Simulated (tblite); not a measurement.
# C3H5F2GeO2: the cost of one run

The runs use tblite 0.8.0 and PySCF 2.14.0, with density-fitted response routines of our own; the level of theory stands in each step. All values are computed, except where a source is named. Atoms count from 0, in the outputs and in this text.

## 1. Starting geometry

13 atoms, charge 0, multiplicity 2; geometry from: force field or distance geometry start.

Bonds of the start (Å): C0–C1 1.53, C1–O2 1.42, O2–C3 1.36, C3–O4 1.26, C1–Ge5 1.97, Ge5–F6 1.76, Ge5–F7 1.73, C0–H8 1.09, C0–H9 1.10, C0–H10 1.12, C3–H11 1.09, Ge5–H12 1.55.

## 2. Geometry optimisation with GFN2-xTB

Job settings and geometry (Å):

```
{"job": {"kind": "relax", "xc": "GFN2-xTB", "basis": "xTB"}, "charge": 0, "multiplicity": 2}
C      0.259600     1.738800    -0.297200
C     -0.116000     0.292600    -0.610700
O     -1.319300     0.070800     0.104000
C     -2.032000    -1.088800     0.110300
O     -1.581900    -2.082300    -0.526000
Ge     1.352900    -0.738600     0.204400
F      2.743900    -0.580000    -0.868300
F      0.917400    -2.412200     0.264400
H      1.303900     1.795400     0.015800
H      0.028100     2.318700    -1.207300
H     -0.365300     2.080500     0.562200
H     -2.956700    -1.255500     0.653900
H      1.761000    -0.139100     1.576800
```

Started as:

```console
$ OMP_NUM_THREADS=1 python probes_run.py task.json out
```

This one command runs all jobs of the session in turn.

**Question.** How long does this first job take on 1 thread of Arm Neoverse N1, shared host?

About 1.1 s.
